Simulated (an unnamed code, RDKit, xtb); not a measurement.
# Si4PNH12: ranking a sample of isomers, part 2 of 3

A sample of isomers of Si4PNH12 is drawn. Aim: find which of them has the lowest free energy at 298.15 K, then its properties. The sample is small against all isomers, and the most stable one of this formula need not be in it.

xtb, the unnamed code and PySCF; isolated molecules.

### 5 Refinement at B3LYP-D3(BJ)/def2-SVP

3 candidates are relaxed at B3LYP-D3(BJ)/def2-SVP (chosen among the lowest in one piece, one conformer a pattern). The first, c178d:

Contents of input.yaml:

```yaml
crystal:
  periodic: [false, false, false]
  atoms:
    - symbol: N
      position_ang: [1.467324, 1.814498, 0.728779]
    - symbol: P
      position_ang: [2.357955, -0.712776, -1.257904]
    - symbol: Si
      position_ang: [1.014481, -1.790878, 0.153594]
    - symbol: Si
      position_ang: [2.833929, 1.155051, -0.129440]
    - symbol: Si
      position_ang: [1.332169, 1.674995, 2.462330]
    - symbol: Si
      position_ang: [0.254930, 2.705947, -0.152011]
    - symbol: H
      position_ang: [0.317597, -2.808185, -0.639089]
    - symbol: H
      position_ang: [1.872062, -2.434930, 1.151018]
    - symbol: H
      position_ang: [0.020347, -0.954138, 0.831136]
    - symbol: H
      position_ang: [1.337493, -0.160737, -2.007149]
    - symbol: H
      position_ang: [3.876148, 0.835626, 0.842744]
    - symbol: H
      position_ang: [3.303437, 2.152024, -1.091868]
    - symbol: H
      position_ang: [2.150041, 0.542229, 2.890234]
    - symbol: H
      position_ang: [1.796455, 2.921516, 3.077709]
    - symbol: H
      position_ang: [-0.075777, 1.439297, 2.781070]
    - symbol: H
      position_ang: [0.348845, 2.329208, -1.562040]
    - symbol: H
      position_ang: [0.499076, 4.140911, 0.012607]
    - symbol: H
      position_ang: [-1.052958, 2.334768, 0.388094]
basis:
  gaussian:
    orbitals: def2-SVP
hamiltonian:
  xc: {name: B3LYP}
  dispersion: d3bj
scf:
  lower_state_search: off
relax:
  f_tol: 0.006
```

The run is started by

```console
$ dft run input.yaml --threads 4 --pin off --max-ram 7830MiB --events-out events.jsonl --progress --plain --runs-dir runs
```

Log:

```text
Warning: RAYON_NUM_THREADS=4 ignored (pool sized by the plan → 4); use --threads N
The last accepted step is kept in runs//last_step.txt (removed where the run ends without a failure and the disk answers)
Functional definition: B3LYP
  name "B3LYP"
  parameter a0 = 0.2
  parameter ax = 0.72
  parameter ac = 0.81
  exchange = (1 - a0 - ax)*slater_x + ax*b88_x + a0*exact_x
  correlation = (1 - ac)*vwn_rpa_c + ac*lyp_c
these checks for a lower state are left out or cut short: stability, starts, cluster_reference, orbital_swaps, neighbouring_geometries, increment
1682 factors; integrals over basis functions are off by at most 6.0e-4 eV
mean field evaluation 1: about -42468.6776 eV, gradient 5.6e1 eV
mean field evaluation 2: about -42453.1930 eV, gradient 9.5e1 eV
mean field evaluation 4: about -42475.0191 eV, gradient 3.4e0 eV
mean field evaluation 8: about -42475.0663 eV, gradient 2.6e-2 eV
mean field evaluation 16: about -42475.0663 eV, gradient 6.0e-6 eV
mean field -42475.06634007 eV, -1560.9298973637 hartree, gradient 6.0e-6 eV, S^2 0.000000; 0 other end points of the search recorded, 0 dependent functions left out
the calculation of the forces begins
reference -42475.06669504 eV, -1560.9299104086 hartree; 45, 45 occupied and 119, 119 virtual orbitals, 1682 factors
relax step   1: F+E_penalty+E_count = -42476.24640732 eV  Δ(F+E_penalty+E_count) = +0.000e0 eV  max|allowed force component| = 1.099e0 eV/Å  Δτ_max = 0.0000 Å  (14 SCF iters, accepted)
these checks for a lower state are left out or cut short: stability, starts, cluster_reference, orbital_swaps, neighbouring_geometries, increment
1682 factors; integrals over basis functions are off by at most 6.8e-4 eV
mean field -42475.24447048 eV, -1560.9364435355 hartree, gradient 1.9e-6 eV, S^2 0.000000; 0 other end points of the search recorded, 0 dependent functions left out
the calculation of the forces begins
reference -42475.24482845 eV, -1560.9364566906 hartree; 45, 45 occupied and 119, 119 virtual orbitals, 1682 factors
relax step   2: F+E_penalty+E_count = -42476.40062516 eV  Δ(F+E_penalty+E_count) = -1.542e-1 eV  max|allowed force component| = 3.854e-1 eV/Å  Δτ_max = 0.1095 Å  (18 SCF iters, accepted)
these checks for a lower state are left out or cut short: stability, starts, cluster_reference, orbital_swaps, neighbouring_geometries, increment
1682 factors; integrals over basis functions are off by at most 7.0e-4 eV
mean field -42475.26509320 eV, -1560.9372014064 hartree, gradient 2.4e-6 eV, S^2 0.000000; 0 other end points of the search recorded, 0 dependent functions left out
the calculation of the forces begins
reference -42475.26545204 eV, -1560.9372145936 hartree; 45, 45 occupied and 119, 119 virtual orbitals, 1682 factors
relax step   3: F+E_penalty+E_count = -42476.42074896 eV  Δ(F+E_penalty+E_count) = -2.012e-2 eV  max|allowed force component| = 1.370e-1 eV/Å  Δτ_max = 0.0802 Å  (18 SCF iters, accepted)
[... from here on, the SCF cycles and remarks between the steps are left out ...]
relax step   4: F+E_penalty+E_count = -42476.42935503 eV  Δ(F+E_penalty+E_count) = -8.606e-3 eV  max|allowed force component| = 1.571e-1 eV/Å  Δτ_max = 0.1855 Å  (18 SCF iters, accepted)
relax step   5: F+E_penalty+E_count = -42476.43673258 eV  Δ(F+E_penalty+E_count) = -7.378e-3 eV  max|allowed force component| = 5.280e-2 eV/Å  Δτ_max = 0.0890 Å  (18 SCF iters, accepted)
relax step   6: F+E_penalty+E_count = -42476.43897532 eV  Δ(F+E_penalty+E_count) = -2.243e-3 eV  max|allowed force component| = 1.412e-2 eV/Å  Δτ_max = 0.0809 Å  (17 SCF iters, accepted)
relax step   7: F+E_penalty+E_count = -42476.43905656 eV  Δ(F+E_penalty+E_count) = -8.124e-5 eV  max|allowed force component| = 2.022e-1 eV/Å  Δτ_max = 0.1971 Å  (16 SCF iters, accepted)
relax step   8: F+E_penalty+E_count = -42476.44182844 eV  Δ(F+E_penalty+E_count) = -2.772e-3 eV  max|allowed force component| = 7.747e-2 eV/Å  Δτ_max = 0.0542 Å  (18 SCF iters, accepted)
relax step   9: F+E_penalty+E_count = -42476.44414054 eV  Δ(F+E_penalty+E_count) = -2.312e-3 eV  max|allowed force component| = 1.318e-2 eV/Å  Δτ_max = 0.0676 Å  (17 SCF iters, accepted)
relax step  10: F+E_penalty+E_count = -42476.44608554 eV  Δ(F+E_penalty+E_count) = -1.945e-3 eV  max|allowed force component| = 1.153e-1 eV/Å  Δτ_max = 0.1956 Å  (17 SCF iters, accepted)
relax step  11: F+E_penalty+E_count = -42476.44576367 eV  Δ(F+E_penalty+E_count) = +3.219e-4 eV  max|allowed force component| = 1.930e-1 eV/Å  Δτ_max = 0.1145 Å  (16 SCF iters, rejected (line search))
relax step  12: F+E_penalty+E_count = -42476.44897571 eV  Δ(F+E_penalty+E_count) = -2.890e-3 eV  max|allowed force component| = 6.396e-2 eV/Å  Δτ_max = 0.0342 Å  (18 SCF iters, accepted)
relax step  13: F+E_penalty+E_count = -42476.45097312 eV  Δ(F+E_penalty+E_count) = -1.997e-3 eV  max|allowed force component| = 9.901e-3 eV/Å  Δτ_max = 0.0454 Å  (17 SCF iters, accepted)
relax step  14: F+E_penalty+E_count = -42476.45187611 eV  Δ(F+E_penalty+E_count) = -9.030e-4 eV  max|allowed force component| = 6.307e-2 eV/Å  Δτ_max = 0.1116 Å  (16 SCF iters, accepted)
relax step  15: F+E_penalty+E_count = -42476.45242664 eV  Δ(F+E_penalty+E_count) = -5.505e-4 eV  max|allowed force component| = 2.876e-2 eV/Å  Δτ_max = 0.0074 Å  (13 SCF iters, accepted)
relax step  16: F+E_penalty+E_count = -42476.45284024 eV  Δ(F+E_penalty+E_count) = -4.136e-4 eV  max|allowed force component| = 6.353e-3 eV/Å  Δτ_max = 0.0174 Å  (13 SCF iters, accepted)
relax step  17: F+E_penalty+E_count = -42476.45306468 eV  Δ(F+E_penalty+E_count) = -2.244e-4 eV  max|allowed force component| = 1.250e-2 eV/Å  Δτ_max = 0.0414 Å  (16 SCF iters, accepted)
relax step  18: F+E_penalty+E_count = -42476.45311922 eV  Δ(F+E_penalty+E_count) = -5.455e-5 eV  max|allowed force component| = 7.859e-3 eV/Å  Δτ_max = 0.0170 Å  (13 SCF iters, accepted)
relax step  19: F+E_penalty+E_count = -42476.45315630 eV  Δ(F+E_penalty+E_count) = -3.707e-5 eV  max|allowed force component| = 7.034e-3 eV/Å  Δτ_max = 0.0153 Å  (13 SCF iters, accepted)
relax step  20: F+E_penalty+E_count = -42476.45318873 eV  Δ(F+E_penalty+E_count) = -3.243e-5 eV  max|allowed force component| = 7.955e-3 eV/Å  Δτ_max = 0.0109 Å  (13 SCF iters, accepted)
relax step  21: F+E_penalty+E_count = -42476.45321305 eV  Δ(F+E_penalty+E_count) = -2.432e-5 eV  max|allowed force component| = 8.711e-3 eV/Å  Δτ_max = 0.0114 Å  (13 SCF iters, accepted)
relax step  22: F+E_penalty+E_count = -42476.45324304 eV  Δ(F+E_penalty+E_count) = -2.999e-5 eV  max|allowed force component| = 9.106e-3 eV/Å  Δτ_max = 0.0086 Å  (13 SCF iters, accepted)
relax step  23: F+E_penalty+E_count = -42476.45332828 eV  Δ(F+E_penalty+E_count) = -8.524e-5 eV  max|allowed force component| = 1.145e-2 eV/Å  Δτ_max = 0.0366 Å  (17 SCF iters, accepted)
relax step  24: F+E_penalty+E_count = -42476.45339984 eV  Δ(F+E_penalty+E_count) = -7.157e-5 eV  max|allowed force component| = 2.617e-2 eV/Å  Δτ_max = 0.0474 Å  (17 SCF iters, accepted)
relax step  25: F+E_penalty+E_count = -42476.45347999 eV  Δ(F+E_penalty+E_count) = -8.015e-5 eV  max|allowed force component| = 3.691e-2 eV/Å  Δτ_max = 0.0274 Å  (13 SCF iters, accepted)
relax step  26: F+E_penalty+E_count = -42476.45367163 eV  Δ(F+E_penalty+E_count) = -1.916e-4 eV  max|allowed force component| = 5.060e-2 eV/Å  Δτ_max = 0.0396 Å  (18 SCF iters, accepted)
relax step  27: F+E_penalty+E_count = -42476.45390319 eV  Δ(F+E_penalty+E_count) = -2.316e-4 eV  max|allowed force component| = 8.450e-2 eV/Å  Δτ_max = 0.0797 Å  (17 SCF iters, accepted)
relax step  28: F+E_penalty+E_count = -42476.45411152 eV  Δ(F+E_penalty+E_count) = -2.083e-4 eV  max|allowed force component| = 7.576e-2 eV/Å  Δτ_max = 0.0227 Å  (13 SCF iters, accepted)
relax step  29: F+E_penalty+E_count = -42476.45471681 eV  Δ(F+E_penalty+E_count) = -6.053e-4 eV  max|allowed force component| = 4.212e-2 eV/Å  Δτ_max = 0.0182 Å  (13 SCF iters, accepted)
relax step  30: F+E_penalty+E_count = -42476.45548733 eV  Δ(F+E_penalty+E_count) = -7.705e-4 eV  max|allowed force component| = 3.710e-2 eV/Å  Δτ_max = 0.0782 Å  (17 SCF iters, accepted)
relax step  31: F+E_penalty+E_count = -42476.45557636 eV  Δ(F+E_penalty+E_count) = -8.903e-5 eV  max|allowed force component| = 6.538e-2 eV/Å  Δτ_max = 0.0741 Å  (17 SCF iters, accepted)
relax step  32: F+E_penalty+E_count = -42476.45588767 eV  Δ(F+E_penalty+E_count) = -3.113e-4 eV  max|allowed force component| = 3.702e-2 eV/Å  Δτ_max = 0.0144 Å  (13 SCF iters, accepted)
relax step  33: F+E_penalty+E_count = -42476.45604821 eV  Δ(F+E_penalty+E_count) = -1.605e-4 eV  max|allowed force component| = 2.240e-2 eV/Å  Δτ_max = 0.0063 Å  (13 SCF iters, accepted)
relax step  34: F+E_penalty+E_count = -42476.45619206 eV  Δ(F+E_penalty+E_count) = -1.438e-4 eV  max|allowed force component| = 1.385e-2 eV/Å  Δτ_max = 0.0256 Å  (13 SCF iters, accepted)
relax step  35: F+E_penalty+E_count = -42476.45623664 eV  Δ(F+E_penalty+E_count) = -4.458e-5 eV  max|allowed force component| = 2.168e-2 eV/Å  Δτ_max = 0.0209 Å  (13 SCF iters, accepted)
relax step  36: F+E_penalty+E_count = -42476.45628122 eV  Δ(F+E_penalty+E_count) = -4.458e-5 eV  max|allowed force component| = 1.225e-2 eV/Å  Δτ_max = 0.0030 Å  (12 SCF iters, accepted)
relax step  37: F+E_penalty+E_count = -42476.45630592 eV  Δ(F+E_penalty+E_count) = -2.470e-5 eV  max|allowed force component| = 1.467e-2 eV/Å  Δτ_max = 0.0104 Å  (13 SCF iters, accepted)
relax step  38: F+E_penalty+E_count = -42476.45636763 eV  Δ(F+E_penalty+E_count) = -6.171e-5 eV  max|allowed force component| = 9.803e-3 eV/Å  Δτ_max = 0.0100 Å  (13 SCF iters, accepted)
relax step  39: F+E_penalty+E_count = -42476.45641842 eV  Δ(F+E_penalty+E_count) = -5.079e-5 eV  max|allowed force component| = 1.567e-2 eV/Å  Δτ_max = 0.0130 Å  (12 SCF iters, accepted)
relax step  40: F+E_penalty+E_count = -42476.45647937 eV  Δ(F+E_penalty+E_count) = -6.095e-5 eV  max|allowed force component| = 1.684e-2 eV/Å  Δτ_max = 0.0206 Å  (13 SCF iters, accepted)
relax step  41: F+E_penalty+E_count = -42476.45653491 eV  Δ(F+E_penalty+E_count) = -5.554e-5 eV  max|allowed force component| = 2.005e-2 eV/Å  Δτ_max = 0.0296 Å  (12 SCF iters, accepted)
relax step  42: F+E_penalty+E_count = -42476.45654444 eV  Δ(F+E_penalty+E_count) = -9.539e-6 eV  max|allowed force component| = 1.888e-2 eV/Å  Δτ_max = 0.0247 Å  (13 SCF iters, accepted)
relax step  43: F+E_penalty+E_count = -42476.45659102 eV  Δ(F+E_penalty+E_count) = -4.657e-5 eV  max|allowed force component| = 1.378e-2 eV/Å  Δτ_max = 0.0035 Å  (12 SCF iters, accepted)
relax step  44: F+E_penalty+E_count = -42476.45661764 eV  Δ(F+E_penalty+E_count) = -2.662e-5 eV  max|allowed force component| = 1.487e-3 eV/Å  Δτ_max = 0.0036 Å  (12 SCF iters, accepted)
relax step  45: F+E_penalty+E_count = -42476.45662989 eV  Δ(F+E_penalty+E_count) = -1.226e-5 eV  max|allowed force component| = 4.722e-3 eV/Å  Δτ_max = 0.0135 Å  (12 SCF iters, accepted)
these checks for a lower state are left out or cut short: stability, starts, cluster_reference, orbital_swaps, neighbouring_geometries, increment
1682 factors; integrals over basis functions are off by at most 7.3e-4 eV
mean field -42475.27078466 eV, -1560.9374105635 hartree, gradient 1.2e-6 eV, S^2 0.000000; 0 other end points of the search recorded, 0 dependent functions left out
the calculation of the forces begins
reference -42475.27114234 eV, -1560.9374237081 hartree; 45, 45 occupied and 119, 119 virtual orbitals, 1682 factors
relax step  46: F+E_penalty+E_count = -42476.45663791 eV  Δ(F+E_penalty+E_count) = -8.019e-6 eV  max|allowed force component| = 5.653e-3 eV/Å  Δτ_max = 0.0197 Å  (13 SCF iters, accepted)
Total energy: -42476.45699560 eV, -1560.9810030115 hartree
Atom 0 at     1.477716     1.720421     0.802519 Å, force    -0.001305     0.000477     0.005653 eV/Å
Atom 1 at     2.568480    -0.748866    -1.296129 Å, force     0.001233     0.002166     0.000384 eV/Å
Atom 2 at     0.864538    -1.577041    -0.037507 Å, force    -0.001221    -0.000262    -0.001029 eV/Å
Atom 3 at     2.883805     1.153995    -0.094987 Å, force     0.003500    -0.003973    -0.001756 eV/Å
Atom 4 at     1.523208     1.718299     2.563751 Å, force     0.000004     0.000394    -0.004695 eV/Å
Atom 5 at     0.103639     2.407274    -0.057351 Å, force    -0.000991     0.000346    -0.000779 eV/Å
Atom 6 at     0.470739    -2.903895    -0.591651 Å, force    -0.000099    -0.000113     0.000328 eV/Å
Atom 7 at     1.368971    -1.759969     1.352269 Å, force     0.000577     0.000239     0.000303 eV/Å
Atom 8 at    -0.338534    -0.697901    -0.013870 Å, force    -0.000675     0.000323    -0.000111 eV/Å
Atom 9 at     1.720462    -0.145714    -2.275084 Å, force    -0.000627    -0.000732    -0.000837 eV/Å
Atom 10 at     3.941242     0.863622     0.914140 Å, force     0.000164     0.001349     0.000646 eV/Å
Atom 11 at     3.369378     2.195897    -1.045118 Å, force    -0.000250    -0.000112    -0.000107 eV/Å
Atom 12 at     1.943478     0.382542     3.072063 Å, force     0.000245    -0.000631     0.000659 eV/Å
Atom 13 at     2.470804     2.740037     3.098012 Å, force     0.000533     0.000370     0.000275 eV/Å
Atom 14 at     0.149979     2.034406     3.049691 Å, force    -0.000784     0.000108     0.000456 eV/Å
Atom 15 at     0.209019     1.987255    -1.483801 Å, force     0.000182    -0.000052     0.000106 eV/Å
Atom 16 at     0.102341     3.899198    -0.000332 Å, force    -0.000117     0.000286     0.000321 eV/Å
Atom 17 at    -1.175712     1.914866     0.523199 Å, force    -0.000368    -0.000184     0.000184 eV/Å
Dipole moment:    -0.132908     0.115585     0.047123 e Å
Checks for a lower state left out: stability, starts, cluster_reference, orbital_swaps, neighbouring_geometries, increment
```

Wall time 2.1 min (4 threads of Arm Neoverse V2, shared host); peak memory 0.51 GiB.

Energy change by step (eV): 0.0000, -0.1542, -0.1743, -0.1829, -0.1903, -0.1926, -0.1927, -0.1954, -0.1977, -0.1997, -0.1994, -0.2026, -0.2046, -0.2055, -0.2060, -0.2064, -0.2067, -0.2067, -0.2067, -0.2068, -0.2068, -0.2068, -0.2069, -0.2070, -0.2071, -0.2073, -0.2075, -0.2077, -0.2083, -0.2091.

After the run. Some bond lengths: P2–Si3 2.275 Å, N1–Si4 1.762 Å, P2–Si4 2.272 Å, N1–Si5 1.762 Å, N1–Si6 1.760 Å, Si3–H7 1.491 Å, Si3–H8 1.490 Å, Si3–H9 1.490 Å, P2–H10 1.429 Å, Si4–H11 1.490 Å, Si4–H12 1.491 Å, Si5–H13 1.490 Å, Si5–H14 1.492 Å, Si5–H15 1.491 Å, Si6–H16 1.491 Å, Si6–H17 1.493 Å. Some angles: Si3–P2–Si4 96.7°, N1–Si4–P2 115.3°, Si4–N1–Si5 119.2°, Si4–N1–Si6 120.0°, Si5–N1–Si6 120.6°, P2–Si3–H7 108.4°, P2–Si3–H8 107.9°, P2–Si3–H9 113.5°, Si3–P2–H10 95.1°, Si4–P2–H10 95.2°.

### 6 The relaxed candidates

| label | spin | r2SCAN-D4/def2-SVP (kcal/mol) | B3LYP-D3(BJ)/def2-SVP, relaxed (kcal/mol) | time |
| --- | --- | --- | --- | --- |
| c178d | singlet | 0.0 | 0.0 | 2.1 min |
| c577c | singlet | 8.6 | 6.3 | 81 s |
| c447a | singlet | 12.7 | 12.7 | 67 s |

c178d: Some bond lengths: P2–Si3 2.275 Å, N1–Si4 1.762 Å, P2–Si4 2.272 Å, N1–Si5 1.762 Å, N1–Si6 1.760 Å, Si3–H7 1.491 Å, Si3–H8 1.490 Å, Si3–H9 1.490 Å, P2–H10 1.429 Å, Si4–H11 1.490 Å, Si4–H12 1.491 Å, Si5–H13 1.490 Å, Si5–H14 1.492 Å, Si5–H15 1.491 Å, Si6–H16 1.491 Å, Si6–H17 1.493 Å. Some angles: Si3–P2–Si4 96.7°, N1–Si4–P2 115.3°, Si4–N1–Si5 119.2°, Si4–N1–Si6 120.0°, Si5–N1–Si6 120.6°, P2–Si3–H7 108.4°, P2–Si3–H8 107.9°, P2–Si3–H9 113.5°, Si3–P2–H10 95.1°, Si4–P2–H10 95.2°.

c577c: Some bond lengths: N1–Si3 1.757 Å, N1–Si4 1.760 Å, N1–Si5 1.765 Å, P2–Si5 2.281 Å, Si5–Si6 2.356 Å, Si3–H7 1.490 Å, Si3–H8 1.493 Å, Si3–H9 1.491 Å, Si4–H10 1.493 Å, Si4–H11 1.491 Å, Si4–H12 1.491 Å, Si5–H13 1.494 Å, Si6–H14 1.493 Å, Si6–H15 1.493 Å, Si6–H16 1.492 Å, P2–H17 1.430 Å. Some angles: Si3–N1–Si4 120.6°, Si3–N1–Si5 120.5°, Si4–N1–Si5 118.7°, N1–Si5–P2 114.5°, N1–Si5–Si6 112.3°, P2–Si5–Si6 107.4°, N1–Si3–H7 110.6°, N1–Si3–H8 112.4°, N1–Si3–H9 107.4°, N1–Si4–H10 111.1°.

c447a: Some bond lengths: N1–Si3 1.742 Å, N1–Si4 1.750 Å, P2–Si5 2.283 Å, Si4–Si5 2.357 Å, P2–Si6 2.275 Å, Si3–H7 1.493 Å, Si3–H8 1.495 Å, Si3–H9 1.489 Å, N1–H10 1.019 Å, Si4–H11 1.498 Å, Si4–H12 1.494 Å, Si5–H13 1.495 Å, Si5–H14 1.493 Å, P2–H15 1.428 Å, Si6–H16 1.491 Å, Si6–H17 1.491 Å. Some angles: Si3–N1–Si4 129.8°, N1–Si4–Si5 110.9°, P2–Si5–Si4 115.9°, Si5–P2–Si6 98.9°, N1–Si3–H7 111.5°, N1–Si3–H8 112.7°, N1–Si3–H9 107.0°, Si3–N1–H10 115.6°, Si4–N1–H10 114.6°, N1–Si4–H11 113.3°.

### 7 Vibrations and thermal terms

The lowest few in one piece go on as finalists. In this search the thermal terms come from GFN2-xTB at its own nearest minimum. The first, c178d:

Contents of start.xyz:

```xyz
18
c178d
N      1.477716     1.720421     0.802519
P      2.568480    -0.748866    -1.296129
Si     0.864538    -1.577041    -0.037507
Si     2.883805     1.153995    -0.094987
Si     1.523208     1.718299     2.563751
Si     0.103639     2.407274    -0.057351
H      0.470739    -2.903895    -0.591651
H      1.368971    -1.759969     1.352269
H     -0.338534    -0.697901    -0.013870
H      1.720462    -0.145714    -2.275084
H      3.941242     0.863622     0.914140
H      3.369378     2.195897    -1.045118
H      1.943478     0.382542     3.072063
H      2.470804     2.740037     3.098012
H      0.149979     2.034406     3.049691
H      0.209019     1.987255    -1.483801
H      0.102341     3.899198    -0.000332
H     -1.175712     1.914866     0.523199
```

The run is started by

```console
$ xtb start.xyz --gfn 2 --ohess tight
```

Log, shortened:

```text
[...]
         ::                     SUMMARY                     ::
         :::::::::::::::::::::::::::::::::::::::::::::::::::::
         :: total energy             -18.558849937417 Eh    ::
         :: gradient norm              0.000194887799 Eh/a0 ::
         :: HOMO-LUMO gap              3.953169239263 eV    ::
         ::.................................................::
         :: SCC energy               -18.727090973129 Eh    ::
         :: -> isotropic ES            0.071649275344 Eh    ::
         :: -> anisotropic ES          0.000320467209 Eh    ::
         :: -> anisotropic XC          0.005717106528 Eh    ::
         :: -> dispersion             -0.020284153402 Eh    ::
         :: repulsion energy           0.168241035712 Eh    ::
         :: add. restraining           0.000000000000 Eh    ::
         :: total charge               0.000000000000 e     ::
         :::::::::::::::::::::::::::::::::::::::::::::::::::::
[...]
          | TOTAL ENERGY              -18.558849937425 Eh   |
          | TOTAL ENTHALPY            -18.440068640282 Eh   |
          | TOTAL FREE ENERGY         -18.495033211756 Eh   |
          | GRADIENT NORM               0.000194810605 Eh/α |
[...]
```

### 8 Thermal terms of the finalists

As xtb prints them, at 298.15 K, with its own treatment of low modes:

| label | SMILES | spin | lowest mode (cm⁻¹) | zero-point (kcal/mol) | G − E (kcal/mol) |
| --- | --- | --- | --- | --- | --- |
| c178d | [SiH3][P@H][SiH2]N([SiH3])[SiH3] | singlet | 8 | 65.4 | 40.0 |
| c577c | [SiH3]N([SiH3])[Si@H]([SiH3])P | singlet | 20 | 65.2 | 39.4 |
| c447a | [SiH3]N[SiH2][SiH2][P@H][SiH3] | singlet | 18 | 66.5 | 41.1 |

(Part 2 of 3 ends here.)
